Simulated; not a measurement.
# Si2H4F2 (built from SMILES F[SiH](F)[SiH3]): search for a transition state

Aim: find the saddle point of a extrusion of a silylene or germylene that is to form Si1–H3 and break Si1–Si2, Si2–H3, prove it by its vibrations, and relax downhill on both sides to see what it joins.

The runs use an electronic-structure code, Gaussian basis; PBE0-D4, def2-SVP first, then def2-TZVP.

114 further runs of the same task are left out: 114 set aside as unsound or not needed.

## Step 1: The system as given

The guess: 8 atoms, charge 0, spin multiplicity 1.

Atoms are counted from 1 here; the program's logs count them from 0.

Bond lengths: Si1–Si2 2.336 Å, Si1–H6 1.463 Å, Si1–H7 1.490 Å, Si1–H8 1.463 Å, Si2–F4 1.610 Å, Si2–F5 1.610 Å. Angles: Si2–Si1–H6 95.6°, Si2–Si1–H7 140.7°, Si2–Si1–H8 95.7°, H6–Si1–H7 103.0°, H6–Si1–H8 121.7°, H7–Si1–H8 103.1°, Si1–Si2–F4 126.1°, Si1–Si2–F5 127.5°, F4–Si2–F5 96.2°.

Geometry (Å):

```
atom     x (Å)     y (Å)     z (Å)
 Si1  -0.65380  -0.80000   0.45370
 Si2   0.87490   0.91270   0.02080
  H3  -0.18780   0.09960  -1.30630
  F4   0.51310   2.41870  -0.41840
  F5   2.24710   0.81400  -0.81560
  H6  -1.48280  -0.02280   1.37560
  H7  -1.64820  -1.66090  -0.24590
  H8   0.33730  -1.76140   0.93610
```

Distances that are to change: Si1–H3 2.03 Å, Si1–Si2 2.34 Å, Si2–H3 1.88 Å.

## Step 2: Constrained relaxation of the guess

Input file hold/in.yaml:

```yaml
crystal:
  periodic: [false, false, false]
  atoms:
    - {symbol: Si, position_ang: [-0.653800, -0.800000, 0.453700]}
    - {symbol: Si, position_ang: [0.874900, 0.912700, 0.020800]}
    - {symbol: H, position_ang: [-0.187800, 0.099600, -1.306300]}
    - {symbol: F, position_ang: [0.513100, 2.418700, -0.418400]}
    - {symbol: F, position_ang: [2.247100, 0.814000, -0.815600]}
    - {symbol: H, position_ang: [-1.482800, -0.022800, 1.375600]}
    - {symbol: H, position_ang: [-1.648200, -1.660900, -0.245900]}
    - {symbol: H, position_ang: [0.337300, -1.761400, 0.936100]}
basis:
  gaussian: {orbitals: def2-SVP}
hamiltonian: {xc: pbe0, dispersion: d4}
relax: {f_tol: 0.04, max_steps: 150, escape_saddle: false, constraints: [{distance: [0, 2]}, {distance: [0, 1]}, {distance: [1, 2]}]}
```

Command:

```bash
$ dft run in.yaml --threads 4 --pin off --events-out ev --progress --plain --max-ram 9574MiB
```

After this run come: A starting Hessian; Saddle search in the small basis; Saddle search in triple zeta; Vibrations at the point found; Relaxing after a step of 0.30 Å one way along the mode; Relaxing after a step of 0.30 Å the other way along the mode.

**Question.** What will these runs give? Wanted: imaginary mode; barrier from the start side; barrier from the end side; energy of the step; pairs that change; zero-point energy at the saddle.

As calculated:

| quantity | value |
| --- | --- |
| imaginary mode | 511i cm⁻¹ |
| barrier from the start side | 2.408 eV |
| barrier from the end side | 1.002 eV |
| energy of the step | +1.406 eV |
| pairs that change | Si1–H3 formed, Si1–Si2 broken, Si2–H3 broken |
| zero-point energy at the saddle | 1.031 eV |

What this shows: One imaginary mode, 511i cm⁻¹, makes this a first-order saddle. The two relaxations end on the structures that were planned. At PBE0-D4/def2-TZVP the electronic barrier is 2.408 eV, about 94 kT at 298 K, and the step runs 1.406 eV uphill.

Time and hardware: 122 of the runs behind this (inputs of 3 to 8 atoms) took 0.1 to 43 s of wall time each (median 1.1 s), on 4 threads of Arm Neoverse V2. Among them: PBE0-D4/def2-SVP (5 runs, 8 atoms), 0.55 to 20 s each; PBE0-D4/def2-TZVP relaxation (2 runs, 3 to 5 atoms), 0.75 to 1.4 s each; PBE0-D4/def2-TZVP (2 runs, 8 atoms), 21 to 34 s each; PBE0-D4/def2-TZVP vibrational analysis (5 runs, 3 to 8 atoms), 1.9 to 43 s each. Each time covers all that its run computed. The hosts were shared, and the program was a development build.
